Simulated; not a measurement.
# Ga3MoRu: what a guessed cell relaxes into, part 2 of 2

Aim: relax a trial structure of Ga3MoRu and see where it ends.

DFT PBE, scalar-relativistic, plane waves, PAW. The steps go on from the part before.

## Step 4: Spin check on a coarse mesh

Contents of input.yaml:

```yaml
crystal:
  lattice:
    - [4.7510776008, 0.0, 0.0]
    - [0.0, 4.7510776008, 0.0]
    - [0.0, 0.0, 4.7510776008]
  atoms:
    - { symbol: Ga, position: [0.5, 0.0, 0.0] }
    - { symbol: Ga, position: [0.0, 0.5, 0.0] }
    - { symbol: Ga, position: [0.0, 0.0, 0.5] }
    - { symbol: Mo, position: [0.0, 0.0, 0.0], spin: 1.0 }
    - { symbol: Ru, position: [0.5, 0.5, 0.5], spin: 1.0 }
basis:
  ecutwfc: 420
kpoints:
  mp_grid: { grid: [4, 4, 4] }
hamiltonian:
  xc: pbe
scf:
  occupations: { method: gaussian, width: 0.1 }
  lower_state_search: "off"
output:
  forces: true
  stress: true
  eigenvalues: true
  populations: true
magnetization:
  spin_polarized: true
```

Run with:

```sh
$ dft run input.yaml --threads 1 --pin off --max-ram 2560MiB --backend cpu --events-out ev --progress --plain --runs-dir out
```

What it wrote (excerpt; [...] marks lines left out):

```text
[...]
SCF converged after 29 iterations
Magnetization: 3.2515 μB (36.1257 up, 32.8743 down)
Absolute magnetization: 3.5146 μB (∫|ρ↑−ρ↓|, with the PAW one-centre terms)
Spin contamination: 0.0992 ħ² per cell (⟨S²⟩ above its minimum at these occupations)
Per-site moments (μB) at R_I (Å): [(0.013915530024875741, 0.9799097551650001), (0.013915530024875196, 0.9799097551650001), (0.013915530024875807, 0.9799097551650001), (0.5432262925645076, 0.9799097551650001), (2.3680607558158844, 1.3858016656560421)]
Free energy (F): -22178.149876 eV
[...]
E sigma→0 (E₀):  -22178.125208 eV
Entropy (-TS):   -0.049336 eV (-9.867 meV/atom)
Fermi energy:    9.742681 eV
[...]
--- Forces (eV/Å), atoms counted from 1 ---
  atom   1  Ga     0.00000000    -0.00000000     0.00000000
  atom   2  Ga     0.00000000    -0.00000000     0.00000000
  atom   3  Ga     0.00000000    -0.00000000    -0.00000000
  atom   4  Mo    -0.00000000     0.00000000     0.00000000
  atom   5  Ru     0.00000000    -0.00000000    -0.00000000
[...]
--- Stress (GPa, compression-positive) ---
        2.644370       0.000000       0.000000
       -0.000000       2.644370       0.000000
        0.000000       0.000000       2.644370
  P = ⅓ Tr σ = 2.6444 GPa (26.444 kbar)
--- Band table (eV; the first three rows and the last of 20) ---
[...]
--- Löwdin populations: 5 sites ---
  site symbol       q [e]    m [muB]
     0     Ga     13.0860    -0.0187
     1     Ga     13.0860    -0.0187
     2     Ga     13.0860    -0.0187
     3     Mo     14.1822     0.8575
     4     Ru     15.4543     2.4374
  spilling = 0.001531 (of n_electrons = 69.000000)
```

Wall time 28 s (1 thread of Intel Xeon at 2.50GHz (Skylake/Cascade Lake), shared host); peak memory 0.44 GiB.

Per atom:

| atom | moment in the atom's sphere (μB) | Löwdin electrons |
| --- | --- | --- |
| Ga1 | 0.01 | 13.09 |
| Ga2 | 0.01 | 13.09 |
| Ga3 | 0.01 | 13.09 |
| Mo4 | 0.54 | 14.18 |
| Ru5 | 2.37 | 15.45 |

The same cell is solved with trial moments on Mo and Ru. The largest site moment that stays is 2.37 μB and the cell's total 3.25 μB. The workflow keeps spin only above 0.25 μB on a site, so spin is kept from here on.

## Step 5: Final relaxation

The end of the coarse run is made exact in the group found at a tolerance of 0.06 Å and reduced to its primitive cell.

Contents of input.yaml:

```yaml
crystal:
  lattice:
    - [4.7510776008, 0.0, 0.0]
    - [0.0, 4.7510776008, 0.0]
    - [0.0, 0.0, 4.7510776008]
  atoms:
    - { symbol: Ga, position: [0.5, 0.0, 0.0] }
    - { symbol: Ga, position: [0.0, 0.5, 0.0] }
    - { symbol: Ga, position: [0.0, 0.0, 0.5] }
    - { symbol: Mo, position: [0.0, 0.0, 0.0], spin: 0.6 }
    - { symbol: Ru, position: [0.5, 0.5, 0.5], spin: 2.6 }
basis:
  ecutwfc: 420
kpoints:
  mp_grid: { grid: [8, 8, 8] }
hamiltonian:
  xc: pbe
scf:
  occupations: { method: gaussian, width: 0.1 }
output:
  forces: true
  stress: true
  eigenvalues: true
  populations: true
  write_density: true
  write_potential: true
  elf: true
  volumetric_format: npy
magnetization:
  spin_polarized: true
relax:
  adjacent_minimum: "off"
  f_tol: 0.01
  max_steps: 80
  cell: { stress_tol: 0.05 }
```

Run with:

```sh
$ dft run input.yaml --threads 1 --pin off --max-ram 2560MiB --backend cpu --events-out ev --progress --plain --runs-dir out
```

What it wrote:

```text
Warning: RAYON_NUM_THREADS=1 ignored (pool sized by the plan → 1); use --threads N
[... 10 set-up lines as earlier in the session ...]
Crystal: 5 atoms, lattice volume = 107.245 Å³
Basis set: ecut = 420 eV, 2103 PW (Γ), exchange–correlation on 64×64×64 points (8 copies of the dense FFT grid, shifted against one another)
Bands: 44, of which v1, the nominal top of the filled ones, is band 35 counted from 1 (34 counted from 0)
[... 1 set-up line as earlier in the session ...]
Space group: Pm-3m (ITA 221), of the structure as read, at distance tolerance 4.8e-5 Å
Magnetic group: BNS 221.92 (UNI 1594), of the structure as read, at distance tolerance 4.8e-5 Å
k-points: 35 of 512
[... 7 set-up lines as earlier in the session ...]
Initial density: superposition of atomic densities (chi_scale 0.1, normalization cell)
Starting moments: Σ|m| = 3.2 μB on 2 of 5 sites
[... 2 set-up lines as earlier in the session ...]
SCF iter   1: F=—  HF=-22178.841050 eV  |F-HF|=—  |Δ(HF+E_count)|=         —  Δρ=2.94e-2 (↑2.00e-2 ↓2.94e-2)  dr2=5.14e0  dr2_m=5.43e-2  M=3.130 μB ∫|m|=3.277 μB  β_m=0.30  ethr=3.10e-3  ⟨swp⟩=6.5  Hψ=10592  notcnv=0
Mixer restart at iter 1: flushing history
preconditioner: auto → Kerker (q_TF=auto, 2.535 Å⁻¹)  [metal: Δε(μ)=0.015 eV  Ē_g=12.270 eV  σ=0.100 eV  W_gap=0.09  n_scr=26 (ndim 8)  ℏωp=26.1 eV  f_vac=0.000  D(μ)=8.10/eV (n_scr^D=80)]
spin=Collinear: Kerker preconditioning applied to the charge; magnetization (m = ρ↑ − ρ↓) channel mixes plain (no charge-response kernel on spin).
SCF iter   2: F=—  HF=-22178.575526 eV  |F-HF|=—  |Δ(HF+E_count)|=   2.66e-1  Δρ=2.20e-2 (↑1.42e-2 ↓2.20e-2)  dr2=2.93e0  dr2_m=4.69e-2  M=3.115 μB ∫|m|=3.293 μB  β_m=0.65  ethr=3.10e-3  ⟨swp⟩=2.0  Hψ=4118  notcnv=0  defer=134
SCF iter   3: F=—  HF=-22178.162651 eV  |F-HF|=—  |Δ(HF+E_count)|=   4.13e-1  Δρ=8.19e-3 (↑5.42e-3 ↓8.19e-3)  dr2=2.47e-1  dr2_m=1.15e-2  M=2.967 μB ∫|m|=3.251 μB  β_m=0.82  ethr=3.10e-3  ⟨swp⟩=2.2  Hψ=4160  notcnv=0  defer=174
SCF iter   4: F=—  HF=-22178.243175 eV  |F-HF|=—  |Δ(HF+E_count)|=         —  Δρ=9.94e-3 (↑4.53e-3 ↓9.94e-3)  dr2=1.61e-1  dr2_m=3.61e-2  M=2.710 μB ∫|m|=3.017 μB  β_m=0.82  ethr=3.59e-4  ⟨swp⟩=2.0  Hψ=6371  notcnv=0  defer=213
Mixer restart at iter 4: flushing history
SCF iter   5: F=—  HF=-22178.296472 eV  |F-HF|=—  |Δ(HF+E_count)|=   5.33e-2  Δρ=4.83e-3 (↑3.18e-3 ↓4.83e-3)  dr2=6.42e-2  dr2_m=7.04e-3  M=2.663 μB ∫|m|=2.971 μB  β_m=0.80  ethr=2.33e-4  ⟨swp⟩=2.0  Hψ=5387  notcnv=0  defer=212
SCF iter   6: F=—  HF=-22178.276412 eV  |F-HF|=—  |Δ(HF+E_count)|=   2.01e-2  Δρ=1.84e-3 (↑1.79e-3 ↓1.84e-3)  dr2=1.00e-2  dr2_m=2.53e-4  M=2.708 μB ∫|m|=3.013 μB  β_m=0.71  ethr=9.31e-5  ⟨swp⟩=2.0  Hψ=5806  notcnv=0  defer=227
SCF iter   7: F=—  HF=-22178.266693 eV  |F-HF|=—  |Δ(HF+E_count)|=   9.72e-3  Δρ=1.25e-3 (↑6.40e-4 ↓1.25e-3)  dr2=2.10e-3  dr2_m=5.61e-4  M=2.732 μB ∫|m|=3.037 μB  β_m=0.86  ethr=1.45e-5  ⟨swp⟩=2.0  Hψ=4977  notcnv=0  defer=210
SCF iter   8: F=—  HF=-22178.270133 eV  |F-HF|=—  |Δ(HF+E_count)|=   3.44e-3  Δρ=3.91e-4 (↑1.52e-4 ↓3.91e-4)  dr2=2.95e-4  dr2_m=4.78e-5  M=2.743 μB ∫|m|=3.050 μB  β_m=0.93  ethr=3.05e-6  ⟨swp⟩=2.0  Hψ=5380  notcnv=0  defer=208
SCF iter   9: F=—  HF=-22178.270310 eV  |F-HF|=—  |Δ(HF+E_count)|=   1.77e-4  Δρ=1.55e-4 (↑5.73e-5 ↓1.55e-4)  dr2=5.08e-5  dr2_m=4.71e-6  M=2.739 μB ∫|m|=3.049 μB  β_m=0.90  ethr=4.27e-7  ⟨swp⟩=2.0  Hψ=5484  notcnv=0  defer=207
SCF iter  10: F=—  HF=-22178.270396 eV  |F-HF|=—  |Δ(HF+E_count)|=   8.62e-5  Δρ=4.20e-5 (↑1.88e-5 ↓4.20e-5)  dr2=1.41e-6  dr2_m=5.58e-7  M=2.740 μB ∫|m|=3.049 μB  β_m=0.95  ethr=7.37e-8  ⟨swp⟩=2.0  Hψ=3893  notcnv=0  defer=208
SCF iter  11: F=—  HF=-22178.270397 eV  |F-HF|=—  |Δ(HF+E_count)|=   6.87e-7  Δρ=7.25e-6 (↑3.38e-6 ↓7.25e-6)  dr2=2.49e-7  dr2_m=1.02e-8  M=2.740 μB ∫|m|=3.049 μB  β_m=0.98  ethr=2.04e-9  ⟨swp⟩=2.2  Hψ=5437  notcnv=0  defer=208
SCF iter  12: F=—  HF=-22178.270397 eV  |F-HF|=—  |Δ(HF+E_count)|=   3.22e-8  Δρ=4.28e-6 (↑1.94e-6 ↓4.28e-6)  dr2=1.94e-8  dr2_m=6.50e-9  M=2.739 μB ∫|m|=3.048 μB  β_m=0.99  ethr=3.60e-10  ⟨swp⟩=2.0  Hψ=3693  notcnv=0  defer=207
SCF iter  13: F=-22178.270397 eV  HF=-22178.270397 eV  |F-HF|=8.43e-9  |Δ(HF+E_count)|=   5.41e-9  Δρ=1.67e-6 (↑4.11e-7 ↓1.67e-6)  dr2=1.01e-8  dr2_m=5.77e-10  M=2.739 μB ∫|m|=3.048 μB  ethr=2.80e-11  ⟨swp⟩=10.5  Hψ=18854  notcnv=0
SCF 1 converged in 13 iterations: F = -22178.270397 eV  dr2 = 1.01e-8
relax step   1: F+E_penalty+E_count = -22178.27039674 eV  Δ(F+E_penalty+E_count) = +0.000e0 eV  max|allowed force component| = 4.280e-28 eV/Å  Δτ_max = 0.0000 Å  P = +2.177 GPa  Ω = 107.245 Å³  (13 SCF iters, dr2 threshold 1.00e-7 eV, accepted)
[... 19 lines left out ...]
relax step   2: F+E_penalty+E_count = -22178.29164948 eV  Δ(F+E_penalty+E_count) = -2.125e-2 eV  max|allowed force component| = 1.778e-29 eV/Å  Δτ_max = 0.0000 Å  P = +0.344 GPa  Ω = 110.084 Å³  energy of the carried Pulay correction = -8.028e-4 eV  (9 SCF iters, dr2 threshold 5.00e-7 eV, accepted)
[... 15 lines left out ...]
relax step   3: F+E_penalty+E_count = -22178.29210487 eV  Δ(F+E_penalty+E_count) = -4.554e-4 eV  max|allowed force component| = 4.965e-29 eV/Å  Δτ_max = 0.0000 Å  P = +0.012 GPa  Ω = 110.633 Å³  energy of the carried Pulay correction = -9.557e-4 eV  (10 SCF iters, dr2 threshold 2.95e-7 eV, accepted)
[... 17 lines left out ...]
relax step   4: F+E_penalty+E_count = -22178.29304812 eV  Δ(F+E_penalty+E_count) = -9.433e-4 eV  max|allowed force component| = 6.458e-29 eV/Å  Δτ_max = 0.0000 Å  P = +0.008 GPa  Ω = 110.633 Å³  stress off target by 8.27e-3 GPa  SCF on the basis re-selected at this cell (its energy is not comparable with the rows above)  (11 SCF iters)
basis re-selected at this cell: Δ(F+E_penalty+E_count) = -9.433e-4 eV, ΔP = -0.003 GPa vs the last step (what re-selecting the basis moved, of the pressure what is left beyond the Pulay correction that the steps carried, after the strain that the cell walked since its last selection, with what the two solves' SCF thresholds leave and, on support functions, any second-order correction that the steps lacked; it is no measure of the basis error at this ecutwfc). The dense FFT grid was sized anew with the basis: this SCF ran on 36×36×36 points, the steps before it on 32×32×32, so part of this shift can come from that change (see relax.cell in the input reference). This SCF's stress stands 8.27e-3 GPa from its target on what of the cell is left free (relax.cell.stress_tol is 5.00e-2 GPa) and its largest allowed force component is 6.46e-29 eV/Å (relax.f_tol is 1.00e-2 eV/Å): within both
SCF converged after 11 iterations
Magnetization: 2.8066 μB (35.9033 up, 33.0967 down)
Absolute magnetization: 3.1291 μB (∫|ρ↑−ρ↓|, with the PAW one-centre terms)
Spin contamination: 0.1125 ħ² per cell (⟨S²⟩ above its minimum at these occupations)
Per-site moments (μB) at R_I (Å): [(-0.0007628614137882181, 0.9901232055179754), (-0.0007628614137878483, 0.9901232055179754), (-0.0007628614137881666, 0.9901232055179754), (0.38411439414125126, 0.9901232055179754), (2.3206634267989026, 1.4002456656638442)]
Free energy (F): -22178.293048 eV
Harris-Foulkes:  -22178.293048 eV  (|F-HF|=2.18e-11)
Internal energy: -22178.265486 eV  (E = F + TS)
E sigma→0 (E₀):  -22178.279267 eV
Entropy (-TS):   -0.027562 eV (-5.512 meV/atom)
Fermi energy:    9.383067 eV
--- Per-component energies (eV) ---
  E_band       = -553.937773
  E_kinetic    = 1300.877068
  E_local      = -9184.783107  (includes V_loc(G=0)·N_el)
  E_nonlocal   = 1763.525385
  E_hartree    = 3894.866091
  E_xc         = -576.891433
  E_vxc        = -635.235161  (∫ρ·V_xc dr)
  E_paw        = -12622.879680  (= ΣΔE_a)
  E_vpaw       = -1588.053738  (= ΣTr[D̂ρ^β])
  E_aug_tail   = -0.000431  (compensation charges beyond the density's cutoff)
  E_ewald      = -6752.979380
  E_smearing   = -0.027562  (= −TS)
  E_closure    = 0.000000  (closes the sum)
  Σ components = -22178.293048   (vs F -22178.293048, Δ=0.00e0)
--- Forces (eV/Å), atoms counted from 1 ---
  atom   1  Ga     0.00000000     0.00000000    -0.00000000
  atom   2  Ga    -0.00000000     0.00000000    -0.00000000
  atom   3  Ga     0.00000000     0.00000000     0.00000000
  atom   4  Mo     0.00000000    -0.00000000     0.00000000
  atom   5  Ru    -0.00000000    -0.00000000     0.00000000
  max |Σ_I F_I| component: 6.26e-29 eV/Å
--- Stress (GPa, compression-positive) ---
        0.008269      -0.000000       0.000000
       -0.000000       0.008269      -0.000000
        0.000000      -0.000000       0.008269
  P = ⅓ Tr σ = 0.0083 GPa (0.083 kbar)
--- Band table (eV; the first three rows and the last of 70) ---
  k-point 0 ↑: bands = ["-63.1975", "-50.6133", "-33.2782", "-33.2782", "-33.2782", "-24.8681", "-24.8681", "-24.8681", "-4.9552", "-4.9552", "-4.9386", "-4.9089", "-4.9089", "-4.9089", "-4.8044", "-4.8044", "-4.7749", "-4.7749", "-4.7749", "-4.7283", "-4.7280", "-4.7280", "-4.7280", "1.1507", "4.4658", "4.4658", "7.6398", "7.6398", "7.6398", "8.2148", "8.2148", "8.5924", "8.5924", "8.5924", "9.3772", "9.3772", "9.3772", "10.9328", "13.3051", "13.3051", "13.3051", "13.4809", "13.4809", "14.8878"]
[... 3 lines left out ...]
--- Relaxed structure (3 steps of the walk, 3 accepted, 1 SCFs on fresh bases) ---
  F+E_penalty+E_count = -22178.29304812 eV   max|allowed force component| = 6.458e-29 eV/Å   (the final SCF, on the basis selected at the relaxed cell)
  cell:  # Å, volume = 110.6333 Å³
    - [4.8005973600871545, 1.701238117542058e-33, 2.5679065925163143e-34]
    - [1.829633447167874e-33, 4.8005973600871545, -6.419766481290786e-35]
    - [2.5679065925163143e-34, -6.419766481290786e-35, 4.8005973600871545]
  atoms:
    - { symbol: Ga, position: [0.49999999999999994, 1.3512232425372692e-35, -8.107339455214265e-36] }
    - { symbol: Ga, position: [-4.215816516709805e-34, 0.49999999999999994, 5.4048929701392566e-36] }
    - { symbol: Ga, position: [-2.97269113356971e-35, -1.0809785940284261e-34, 0.49999999999999994] }
    - { symbol: Mo, position: [5.242746181040966e-34, 8.107339455213642e-35, -3.5131804305901323e-35] }
    - { symbol: Ru, position: [0.49999999999999994, 0.49999999999999994, 0.49999999999999994] }
--- Löwdin populations: 5 sites ---
  site symbol       q [e]    m [muB]
     0     Ga     13.0822    -0.0623
     1     Ga     13.0822    -0.0623
     2     Ga     13.0822    -0.0623
     3     Mo     14.1742     0.5976
     4     Ru     15.4750     2.3908
  spilling = 0.001507 (of n_electrons = 69.000000)
```

Run time: 4.3 min. Hardware: 1 thread of Intel Xeon at 2.50GHz (Skylake/Cascade Lake), shared host; peak memory 0.61 GiB.

Relaxation path:

```
step  energy from step 1 (eV/cell)  largest force component (eV/Å)  pressure (GPa)  volume (Å³)
   1                        0.0000                          0.0000            2.18       107.24
   2                       -0.0213                          0.0000            0.34       110.08
   3                       -0.0217                          0.0000            0.01       110.63
   4                       -0.0227                          0.0000            0.01       110.63
```

Step 1 is the start. Step 4 repeats the geometry before it on a plane-wave basis chosen anew for that cell, so its energy need not be comparable with the rows above.

|  | before | after | change |
| --- | --- | --- | --- |
| a (Å) | 4.751 | 4.801 | +1.0 % |
| b (Å) | 4.751 | 4.801 | +1.0 % |
| c (Å) | 4.751 | 4.801 | +1.0 % |
| volume (Å³/atom) | 21.45 | 22.13 | +3.2 % |
| shortest distance (Å) | 2.376 | 2.400 | +1.0 % |
| space group (0.01 Å) | Pm-3m | Pm-3m | same |

The run keeps the 48 symmetry operations of the start, so it could not have lowered the symmetry.

Per atom:

| atom | moment in the atom's sphere (μB) | Löwdin electrons |
| --- | --- | --- |
| Ga1 | 0.00 | 13.08 |
| Ga2 | 0.00 | 13.08 |
| Ga3 | 0.00 | 13.08 |
| Mo4 | 0.38 | 14.17 |
| Ru5 | 2.32 | 15.48 |

Density in a lattice plane of the grid's cell (edges 4.80 and 4.80 Å, at 0.000 of the third edge), which holds Ga and Mo.

Ten even steps from ' ' (0.03 e/Å³) to '@' (47.00 e/Å³):
```
......              ..--++--..              ....
....                    ..                    ..
                                                
                                                
                                                
                                                
                                                
..                                              
++--..                                      ..--
@@**..                                      ..**
++--..                                      ..--
..                                              
                                                
                                                
                                                
                                                
                                                
....                    ..                    ..
......              ..--++--..              ....
......              ::**@@**::              ....
```
Columns run along the first of these edges and rows up along the second, over one cell in 24 and 20 even steps from the bottom left corner. Atoms in the plane (fractional): Ga at (0.50, 1.00), Ga at (1.00, 0.50), Mo at (0.00, 1.00).

ELF in the same plane.

Ten even steps from '0' (0.04) to '9' (0.73):
```
679974454200000245447997
999743454321012345434799
986422454332223345422468
543223455433333455432234
444444444433333444444444
555555443332223334455555
334444433211111233444443
112333432100000123433321
000233332100000123333200
400133331000000013333100
000233332100000123333200
112333432100000123433321
334444433211111233444443
555555443332223334455555
444444444433333444444444
543223455433333455432234
986422454332223345422468
999743454321012345434799
679974454200000245447997
359985444201410244458995
```
Columns run along the first of these edges and rows up along the second, over one cell in 24 and 20 even steps from the bottom left corner. Atoms in the plane (fractional): Ga at (0.50, 1.00), Ga at (1.00, 0.50), Mo at (0.00, 1.00).

Both are smooth fields of the valence electrons: close to the nuclei they are not physical.

Spin density (up less down) in a lattice plane of the grid's cell (edges 4.80 and 4.80 Å, at 0.000 of the third edge), which holds Ga and Mo.

Ten even steps from ' ' (0.00 e/Å³) to '@' (0.13 e/Å³):
```
##%%%%++::..                          ..::++%%%%
--**@@##==::..                      ..::==##@@**
  ::++++--::..                      ..::--++++::
  ..::::::..                          ..::::::..
    ......                              ......  
                                                
                                                
                                                
                                                
                                                
                                                
                                                
                                                
                                                
    ......                              ......  
  ..::::::..                          ..::::::..
  ::++++--::..                      ..::--++++::
--**@@##==::..                      ..::==##@@**
##%%%%++::..                          ..::++%%%%
@@%%++::                                  ::++%%
```
Columns run along the first of these edges and rows up along the second, over one cell in 24 and 20 even steps from the bottom left corner. Atoms in the plane (fractional): Ga at (0.50, 1.00), Ga at (1.00, 0.50), Mo at (0.00, 1.00).

## Step 6: Results

The summary covers parts 1 to 2. Changes of volume or cell count from the first structure of part 1.

```
                              quantity                                                                      value
symmetry at the end (tolerance 0.05 Å)                                                space group Pm-3m (No. 221)
                     conventional cell  a = 4.801 Å, b = 4.801 Å, c = 4.801 Å, α = 90.00°, β = 90.00°, γ = 90.00°
                                volume                                                              22.13 Å³/atom
              energy over the elements                                                              +1.10 eV/atom
                       gap on the mesh                                                               none (metal)
                          total moment                                                               2.81 μB/cell
```

What this shows: The space group Pm-3m (No. 221) is kept, and the volume per atom grows by 23.4 % from the first guess. The formation energy is positive, so the separate elements lie lower. No finished test with a distortion of lower symmetry is shown, so the end may be a saddle point. Other magnetic orders were not searched.
